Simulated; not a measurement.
# WS: a scan of the volume

Aim, for WS: follow energy and moments against volume.

Program: an electronic-structure code. Level of theory: DFT PBE+U, scalar-relativistic, plane waves, PAW. These are calculated values, not measurements.

9 further runs of the same task are left out: 9 that didn't finish. Runs told in other sessions of the task aren't counted.

**1. Starting point**

The structure is cubic, space group Fm-3m (No. 225). The conventional cell has a = 5.484 Å, b = 5.484 Å, c = 5.484 Å, α = 90.00°, β = 90.00°, γ = 90.00°. W (site symmetry m-3m) is surrounded by 6 S at 2.74 Å. S (site symmetry m-3m) has 6 W at 2.74 Å in its first shell of neighbours.

Coordinates:

```cif
data_structure
_symmetry_space_group_name_H-M 'P 1'
_symmetry_Int_Tables_number 1
_cell_length_a 3.8777
_cell_length_b 3.8777
_cell_length_c 3.8777
_cell_angle_alpha 60.000
_cell_angle_beta 60.000
_cell_angle_gamma 60.000
_cell_volume 41.23
loop_
_atom_site_label
_atom_site_type_symbol
_atom_site_fract_x
_atom_site_fract_y
_atom_site_fract_z
_atom_site_occupancy
W1 W 0.00000 0.00000 0.00000 1
S1 S 0.50000 0.50000 0.50000 1
```

It is the result of an earlier relaxation at this level (volume 20.62 Å³/atom; gap on the mesh: none (metal), site moments up to 3.0 μB).

The structure is invented: a known structure type filled with these elements, not a reported compound.

**2. V/V0 = 0.8, start: ferromagnetic**

File input.yaml:

```yaml
crystal:
  lattice:
    - [0.0, 2.5454309487, 2.5454309487]
    - [2.5454309487, 0.0, 2.5454309487]
    - [2.5454309487, 2.5454309487, 0.0]
  atoms:
    - { symbol: W, position: [0.0, 0.0, 0.0], spin: 1.0 }
    - { symbol: S, position: [0.5, 0.5, 0.5] }
basis:
  ecutwfc: 420
kpoints:
  mp_grid: { grid: [14, 14, 14] }
hamiltonian:
  xc: pbe
  hubbard: { sites: [{ species: W, l: d, u_eff: 6.2 }] }
scf:
  occupations: { method: gaussian, width: 0.1 }
output:
  forces: true
  stress: true
  eigenvalues: true
  populations: true
magnetization:
  spin_polarized: true
```

Command:

```console
dft run input.yaml --threads 1 --pin off --max-ram 2560MiB --backend cpu --events-out ev --progress --plain --runs-dir out
```

Output:

```text
Warning: RAYON_NUM_THREADS=1 ignored (pool sized by the plan → 1); use --threads N
W: projections on atomic orbitals take those of the free atom [Kr 4d10 4f14] 5s2 5p6 5d4 6s2, of charge +0.00 (hamiltonian.pseudopotentials.projection_atoms); the dataset's partial waves leave at most 6.5e-5 of an orbital's norm unspanned inside its sphere
S: projections on atomic orbitals take those of the free atom [Ne] 3s2 3p4, of charge +0.00 (hamiltonian.pseudopotentials.projection_atoms); the dataset's partial waves leave at most 1.6e-7 of an orbital's norm unspanned inside its sphere
Engine: dft, aarch64-unknown-linux-gnu
Pseudopotentials: kind: paw
Pseudopotential: W, paw, valence charge 14, recommended cutoff 420 eV (normal), W.paw
Pseudopotential: S, paw, valence charge 6, recommended cutoff 420 eV (normal), S.paw
Functional definition: PBE
  parameter kappa = 0.804
  parameter beta = 0.06672455060314922
  exchange = pbe_x(kappa = kappa, mu = beta*pi^2/3)
  correlation = pbe_c(beta = beta)
Crystal: 2 atoms, lattice volume = 32.985 Å³
Basis set: ecut = 420 eV, 645 PW (Γ), exchange–correlation on 50×50×50 points (8 copies of the dense FFT grid, shifted against one another)
Bands: 15, of which v1, the nominal top of the filled ones, is band 10 counted from 1 (9 counted from 0)
Symmetry: 48 space group operations
Space group: Fm-3m (ITA 225), of the structure as read, at distance tolerance 3.2e-5 Å
Magnetic group: BNS 225.116 (UNI 1618), of the structure as read, at distance tolerance 3.2e-5 Å
k-points: 104 of 2744
Non-local potential: W, projectors of the file, l = 0: 3, l = 1: 2, l = 2: 2, l = 3: 1
Non-local potential: S, projectors of the file, l = 0: 2, l = 1: 2, l = 2: 2
PAW form: soft (Blöchl's): semilocal exchange-correlation on the pseudo side does not see the compensation charge
PAW one-centre angular grid: W, 590 points (default); XC on 64 Gauss nodes
PAW one-centre angular grid: S, 110 points (default); XC on 64 Gauss nodes
Initial density: superposition of atomic densities (chi_scale 0.1, normalization cell)
Starting moments: Σ|m| = 1 μB on 1 of 2 sites
Initial wavefunctions: pseudopotential atomic-orbital guess
Functional: x = pbe(κ = 0.804, μ = 0.2195149727645171), c = pbe(β = 0.06672455060314922)
iter 1 solved again at ethr=2.30e-3 eV; its pass at ethr=3.10e-3 eV (dr2=4.61e-1 eV) is discarded
SCF iter   1: F=—  HF=-11277.631405 eV  |F-HF|=—  |Δ(HF+E_count)|=         —  Δρ=3.28e-2 (↑2.41e-2 ↓3.28e-2)  dr2=4.65e-1  dr2_m=1.67e-1  M=1.874 μB ∫|m|=1.875 μB  β_m=1.00  ethr=2.30e-3  ⟨swp⟩=1.0  Hψ=22268  notcnv=0
preconditioner: auto → Kerker (q_TF=auto, 2.510 Å⁻¹)  [metal: Δε(μ)=0.003 eV  Ē_g=9.547 eV  σ=0.100 eV  W_gap=0.02  n_scr=14 (ndim 8)  ℏωp=22.4 eV  f_vac=0.000  D(μ)=2.70/eV (n_scr^D=26)]
spin=Collinear: Kerker preconditioning applied to the charge; magnetization (m = ρ↑ − ρ↓) channel mixes plain (no charge-response kernel on spin).
SCF iter   2: F=—  HF=-11278.346364 eV  |F-HF|=—  |Δ(HF+E_count)|=   7.15e-1  Δρ=2.72e-2 (↑2.72e-2 ↓2.45e-2)  dr2=8.33e-2  dr2_m=1.55e-1  M=2.672 μB ∫|m|=2.685 μB  β_m=1.00  ethr=2.30e-3  ⟨swp⟩=2.5  Hψ=5393  notcnv=0
SCF iter   3: F=—  HF=-11279.202050 eV  |F-HF|=—  |Δ(HF+E_count)|=   8.56e-1  Δρ=1.78e-2 (↑1.78e-2 ↓1.19e-2)  dr2=5.40e-2  dr2_m=4.07e-2  M=3.049 μB ∫|m|=3.077 μB  β_m=1.00  ethr=4.16e-4  ⟨swp⟩=2.6  Hψ=6715  notcnv=0
SCF iter   4: F=—  HF=-11279.727114 eV  |F-HF|=—  |Δ(HF+E_count)|=   5.25e-1  Δρ=6.01e-3 (↑6.01e-3 ↓4.45e-3)  dr2=1.33e-2  dr2_m=5.74e-3  M=3.207 μB ∫|m|=3.247 μB  β_m=1.00  ethr=2.70e-4  ⟨swp⟩=2.6  Hψ=5894  notcnv=0  defer=72
SCF iter   5: F=—  HF=-11280.015088 eV  |F-HF|=—  |Δ(HF+E_count)|=   2.88e-1  Δρ=4.29e-3 (↑4.29e-3 ↓3.29e-3)  dr2=8.20e-3  dr2_m=2.84e-3  M=3.333 μB ∫|m|=3.376 μB  β_m=1.00  ethr=6.63e-5  ⟨swp⟩=2.0  Hψ=5450  notcnv=0  defer=72
SCF iter   6: F=—  HF=-11280.180327 eV  |F-HF|=—  |Δ(HF+E_count)|=   1.65e-1  Δρ=2.13e-3 (↑1.69e-3 ↓2.13e-3)  dr2=7.19e-4  dr2_m=8.04e-4  M=3.401 μB ∫|m|=3.451 μB  β_m=1.00  ethr=4.10e-5  ⟨swp⟩=2.0  Hψ=5502  notcnv=0  defer=73
SCF iter   7: F=—  HF=-11280.273993 eV  |F-HF|=—  |Δ(HF+E_count)|=   9.37e-2  Δρ=1.63e-3 (↑1.48e-3 ↓1.63e-3)  dr2=2.08e-4  dr2_m=6.43e-4  M=3.454 μB ∫|m|=3.511 μB  β_m=0.30  ethr=3.60e-6  ⟨swp⟩=2.3  Hψ=5132  notcnv=0  defer=73
Mixer restart at iter 7: flushing history
spin-set hold released at iteration 7 (site moments contracting): the magnetisation degrees of freedom join the quasi-Newton model from the next iteration; the mixer history was flushed
SCF iter   8: F=—  HF=-11280.328614 eV  |F-HF|=—  |Δ(HF+E_count)|=   5.46e-2  Δρ=2.54e-3 (↑2.54e-3 ↓2.25e-3)  dr2=5.07e-4  dr2_m=1.55e-3  M=3.508 μB ∫|m|=3.564 μB  β_m=0.62  ethr=1.04e-6  ⟨swp⟩=2.1  Hψ=5033  notcnv=0  defer=73
SCF iter   9: F=—  HF=-11280.429805 eV  |F-HF|=—  |Δ(HF+E_count)|=   1.01e-1  Δρ=4.27e-3 (↑4.27e-3 ↓2.68e-3)  dr2=4.29e-3  dr2_m=2.71e-3  M=3.723 μB ∫|m|=3.782 μB  β_m=0.82  ethr=1.04e-6  ⟨swp⟩=2.8  Hψ=6510  notcnv=0  defer=73
SCF iter  10: F=—  HF=-11280.446134 eV  |F-HF|=—  |Δ(HF+E_count)|=   1.63e-2  Δρ=1.28e-3 (↑1.25e-3 ↓1.28e-3)  dr2=1.69e-4  dr2_m=4.29e-4  M=3.853 μB ∫|m|=3.937 μB  β_m=0.91  ethr=1.04e-6  ⟨swp⟩=3.1  Hψ=7507  notcnv=0  defer=73
SCF iter  11: F=—  HF=-11280.447271 eV  |F-HF|=—  |Δ(HF+E_count)|=   1.14e-3  Δρ=2.66e-4 (↑2.19e-4 ↓2.66e-4)  dr2=6.17e-5  dr2_m=4.84e-6  M=3.834 μB ∫|m|=3.917 μB  β_m=0.96  ethr=8.45e-7  ⟨swp⟩=2.0  Hψ=5155  notcnv=0  defer=73
SCF iter  12: F=—  HF=-11280.447301 eV  |F-HF|=—  |Δ(HF+E_count)|=   3.04e-5  Δρ=9.02e-5 (↑7.49e-5 ↓9.02e-5)  dr2=3.86e-6  dr2_m=1.18e-6  M=3.836 μB ∫|m|=3.920 μB  β_m=0.98  ethr=3.09e-7  ⟨swp⟩=2.0  Hψ=4184  notcnv=0  defer=73
SCF iter  13: F=—  HF=-11280.447309 eV  |F-HF|=—  |Δ(HF+E_count)|=   7.49e-6  Δρ=1.32e-5 (↑1.32e-5 ↓1.07e-5)  dr2=1.61e-7  dr2_m=1.00e-8  M=3.835 μB ∫|m|=3.919 μB  β_m=0.99  ethr=1.93e-8  ⟨swp⟩=2.5  Hψ=4783  notcnv=0  defer=73
SCF iter  14: F=-11280.447309 eV  HF=-11280.447309 eV  |F-HF|=3.03e-9  |Δ(HF+E_count)|=   2.02e-7  Δρ=1.53e-6 (↑1.43e-6 ↓1.53e-6)  dr2=1.81e-9  dr2_m=1.84e-10  M=3.835 μB ∫|m|=3.919 μB  ethr=5.00e-10  ⟨swp⟩=6.3  Hψ=13233  notcnv=0
SCF 1 converged in 14 iterations: F = -11280.447309 eV  dr2 = 1.81e-9
Symmetry: 16 space group operations
k-points: 244 of 2744
Initial density: read from a saved state, or passed on in memory by an earlier SCF of this step, an earlier step, the calling program or the single point that the run made first
Starting moments: Σ|m| = 1 μB on 1 of 2 sites; this step starts from the density that it was given
SCF iter   1: F=—  HF=-11279.821281 eV  |F-HF|=—  |Δ(HF+E_count)|=         —  Δρ=3.08e-2 (↑3.08e-2 ↓2.78e-3)  dr2=1.81e-1  dr2_m=7.36e-2  M=3.673 μB ∫|m|=3.685 μB  ethr=5.00e-6  ⟨swp⟩=1.0  Hψ=62428  notcnv=0
preconditioner: auto → Kerker (q_TF=auto, 2.510 Å⁻¹)  [metal: Δε(μ)=0.023 eV  Ē_g=11.259 eV  σ=0.100 eV  W_gap=0.13  n_scr=14 (ndim 8)  ℏωp=22.4 eV  f_vac=0.000  D(μ)=0.59/eV (n_scr^D=0)]
spin=Collinear: Kerker preconditioning applied to the charge; magnetization (m = ρ↑ − ρ↓) channel mixes plain (no charge-response kernel on spin).
SCF iter   2: F=—  HF=-11280.365434 eV  |F-HF|=—  |Δ(HF+E_count)|=         —  Δρ=8.86e-3 (↑8.86e-3 ↓1.64e-3)  dr2=2.84e-2  dr2_m=4.70e-3  M=3.706 μB ∫|m|=3.763 μB  ethr=5.00e-6  ⟨swp⟩=1.0  Hψ=48128  notcnv=0
SCF iter   3: F=—  HF=-11280.447168 eV  |F-HF|=—  |Δ(HF+E_count)|=   8.17e-2  Δρ=8.92e-4 (↑8.92e-4 ↓5.72e-4)  dr2=9.10e-4  dr2_m=3.49e-5  M=3.820 μB ∫|m|=3.901 μB  ethr=5.00e-6  ⟨swp⟩=1.0  Hψ=23427  notcnv=0
SCF iter   4: F=—  HF=-11280.447308 eV  |F-HF|=—  |Δ(HF+E_count)|=   1.41e-4  Δρ=4.36e-5 (↑4.36e-5 ↓2.96e-5)  dr2=1.23e-6  dr2_m=1.52e-7  M=3.836 μB ∫|m|=3.919 μB  ethr=4.55e-6  ⟨swp⟩=1.0  Hψ=18705  notcnv=0
SCF iter   5: F=-11280.447309 eV  HF=-11280.447309 eV  |F-HF|=5.74e-9  |Δ(HF+E_count)|=   6.44e-7  Δρ=4.83e-6 (↑4.83e-6 ↓1.58e-6)  dr2=9.24e-9  dr2_m=1.57e-9  M=3.835 μB ∫|m|=3.919 μB  ethr=5.00e-10  ⟨swp⟩=1.6  Hψ=19692  notcnv=0
SCF iter   6: F=-11280.447309 eV  HF=-11280.447309 eV  |F-HF|=5.70e-9  |Δ(HF+E_count)|=  1.76e-10  Δρ=4.82e-6 (↑4.82e-6 ↓1.59e-6)  dr2=9.22e-9  dr2_m=1.57e-9  M=3.835 μB ∫|m|=3.919 μB  ethr=4.62e-11  ⟨swp⟩=1.0  Hψ=24323  notcnv=0
SCF 2 converged in 6 iterations: F = -11280.447309 eV  dr2 = 9.22e-9
SCF iter   1: F=—  HF=-11279.849379 eV  |F-HF|=—  |Δ(HF+E_count)|=         —  Δρ=3.13e-2 (↑3.13e-2 ↓2.89e-3)  dr2=1.91e-1  dr2_m=7.63e-2  M=3.666 μB ∫|m|=3.680 μB  ethr=5.00e-6  ⟨swp⟩=1.0  Hψ=62439  notcnv=0
preconditioner: auto → Kerker (q_TF=auto, 2.510 Å⁻¹)  [metal: Δε(μ)=0.033 eV  Ē_g=11.265 eV  σ=0.100 eV  W_gap=0.18  n_scr=14 (ndim 8)  ℏωp=22.4 eV  f_vac=0.000  D(μ)=0.47/eV (n_scr^D=0)]
spin=Collinear: Kerker preconditioning applied to the charge; magnetization (m = ρ↑ − ρ↓) channel mixes plain (no charge-response kernel on spin).
SCF iter   2: F=—  HF=-11280.377078 eV  |F-HF|=—  |Δ(HF+E_count)|=         —  Δρ=7.86e-3 (↑7.86e-3 ↓1.37e-3)  dr2=2.18e-2  dr2_m=3.75e-3  M=3.693 μB ∫|m|=3.754 μB  ethr=5.00e-6  ⟨swp⟩=1.0  Hψ=48274  notcnv=0
SCF iter   3: F=—  HF=-11280.441391 eV  |F-HF|=—  |Δ(HF+E_count)|=   6.43e-2  Δρ=1.69e-3 (↑1.69e-3 ↓6.52e-4)  dr2=3.73e-4  dr2_m=3.03e-4  M=3.789 μB ∫|m|=3.868 μB  ethr=5.00e-6  ⟨swp⟩=1.0  Hψ=23754  notcnv=0
SCF iter   4: F=—  HF=-11280.447228 eV  |F-HF|=—  |Δ(HF+E_count)|=   5.84e-3  Δρ=1.84e-4 (↑1.72e-4 ↓1.84e-4)  dr2=1.34e-5  dr2_m=6.22e-6  M=3.830 μB ∫|m|=3.912 μB  ethr=1.86e-6  ⟨swp⟩=1.0  Hψ=19225  notcnv=0
SCF iter   5: F=—  HF=-11280.447309 eV  |F-HF|=—  |Δ(HF+E_count)|=   8.07e-5  Δρ=2.34e-5 (↑2.34e-5 ↓8.28e-6)  dr2=1.44e-7  dr2_m=5.49e-8  M=3.835 μB ∫|m|=3.919 μB  ethr=6.71e-8  ⟨swp⟩=1.0  Hψ=19324  notcnv=0
SCF iter   6: F=-11280.447309 eV  HF=-11280.447309 eV  |F-HF|=1.64e-9  |Δ(HF+E_count)|=   2.29e-7  Δρ=1.74e-6 (↑1.74e-6 ↓1.53e-6)  dr2=2.54e-9  dr2_m=1.00e-10  M=3.835 μB ∫|m|=3.919 μB  ethr=5.00e-10  ⟨swp⟩=1.0  Hψ=20233  notcnv=0
SCF iter   7: F=-11280.447309 eV  HF=-11280.447309 eV  |F-HF|=1.60e-9  |Δ(HF+E_count)|=  2.73e-11  Δρ=1.73e-6 (↑1.73e-6 ↓1.52e-6)  dr2=2.51e-9  dr2_m=1.04e-10  M=3.835 μB ∫|m|=3.919 μB  ethr=1.27e-11  ⟨swp⟩=1.0  Hψ=24512  notcnv=0
SCF 3 converged in 7 iterations: F = -11280.447309 eV  dr2 = 2.51e-9
an SCF from another whole filling of 1 corrected shell (1 electron), with 32 of the crystal's symmetry operations given up (244 k-points in place of 104), reached no lower state that the run goes on to. This is no proof of a minimum. Whole fillings of corrected shells: 2 of 2 tried, 0 with no close
SCF converged after 14 iterations
Magnetization: 3.8352 μB (11.9176 up, 8.0824 down)
Absolute magnetization: 3.9205 μB (∫|ρ↑−ρ↓|, with the PAW one-centre terms)
Spin contamination: 0.0654 ħ² per cell (⟨S²⟩ above its minimum at these occupations)
Per-site moments (μB) at R_I (Å): [(2.5458095856271377, 1.0499902663387501), (0.027609780457986066, 1.0499902663387501)]
Free energy (F): -11280.447309 eV
Harris-Foulkes:  -11280.447309 eV  (|F-HF|=3.03e-9)
Internal energy: -11280.445097 eV  (E = F + TS)
E sigma→0 (E₀):  -11280.446203 eV
Entropy (-TS):   -0.002212 eV (-1.106 meV/atom)
Fermi energy:    16.787776 eV
--- Per-component energies (eV) ---
  E_band       = -129.252615
  E_kinetic    = 568.958241
  E_local      = -922.174406  (includes V_loc(G=0)·N_el)
  E_nonlocal   = 33.928320
  E_hartree    = 330.685987
  E_xc         = -366.407707
  E_vxc        = -329.548872  (∫ρ·V_xc dr)
  E_hubbard    = 3.144190  (on-site DFT+U / exact-exchange correction)
  E_vhub       = -8.710538  (the Hubbard potential's part of the band-sum identity)
  E_paw        = -9165.327450  (= ΣΔE_a)
  E_vpaw       = -133.076973  (= ΣTr[D̂ρ^β])
  E_aug_tail   = -0.000058  (compensation charges beyond the density's cutoff)
  E_ewald      = -1763.252212
  E_smearing   = -0.002212  (= −TS)
  E_closure    = -0.000000  (closes the sum)
  Σ components = -11280.447309   (vs F -11280.447309, Δ=0.00e0)
--- Forces (eV/Å), atoms counted from 1 ---
  atom   1  W     -0.00000000    -0.00000000     0.00000000
  atom   2  S      0.00000000     0.00000000    -0.00000000
  max |Σ_I F_I| component: 3.09e-30 eV/Å
--- Stress (GPa, compression-positive) ---
       28.069421       0.000000      -0.000000
        0.000000      28.069421       0.000000
       -0.000000       0.000000      28.069421
  P = ⅓ Tr σ = 28.0694 GPa (280.694 kbar)
--- Band table (eV; the first three rows and the last of 208) ---
  k-point 0 ↑: bands = ["-58.1930", "-22.7624", "-22.7624", "-22.7624", "-0.2363", "10.3717", "10.3717", "10.3717", "13.0476", "13.0476", "13.1291", "13.1291", "13.1291", "17.3395", "23.9342"]
  k-point 1 ↑: bands = ["-58.1929", "-22.7692", "-22.7633", "-22.7633", "-0.1597", "10.1703", "10.3927", "10.3927", "12.2326", "12.2326", "12.9644", "14.1219", "14.1219", "17.7624", "24.0953"]
  k-point 2 ↑: bands = ["-58.1926", "-22.7881", "-22.7656", "-22.7656", "0.0632", "9.5785", "10.3518", "10.3518", "11.7080", "11.7080", "12.7451", "15.2722", "15.2722", "18.7328", "24.3161"]
  k-point 103 ↓: bands = ["-56.7740", "-20.9209", "-20.9064", "-20.8834", "2.1061", "10.4048", "10.5585", "10.8376", "18.5081", "18.5401", "19.8659", "20.5270", "22.0166", "24.0119", "25.4194"]
Occupation matrices written to <dir>
--- Löwdin populations: 2 sites ---
  site symbol       q [e]    m [muB]
     0      W     13.4854     3.8500
     1      S      6.3671    -0.1129
  spilling = 0.007373 (of n_electrons = 20.000000)
```

Wall time 1.7 min (1 thread of Arm Neoverse V2, shared host); peak memory 0.84 GiB.

This run gives -5640.2231 eV/atom at zero smearing, pressure 28.07 GPa and no gap on the mesh. Site moments in spheres: W +2.55 μB; cell moment 3.84 μB. The log warns that the count of filled bands differs between k-points.

(Part 1 of 4 ends here.)
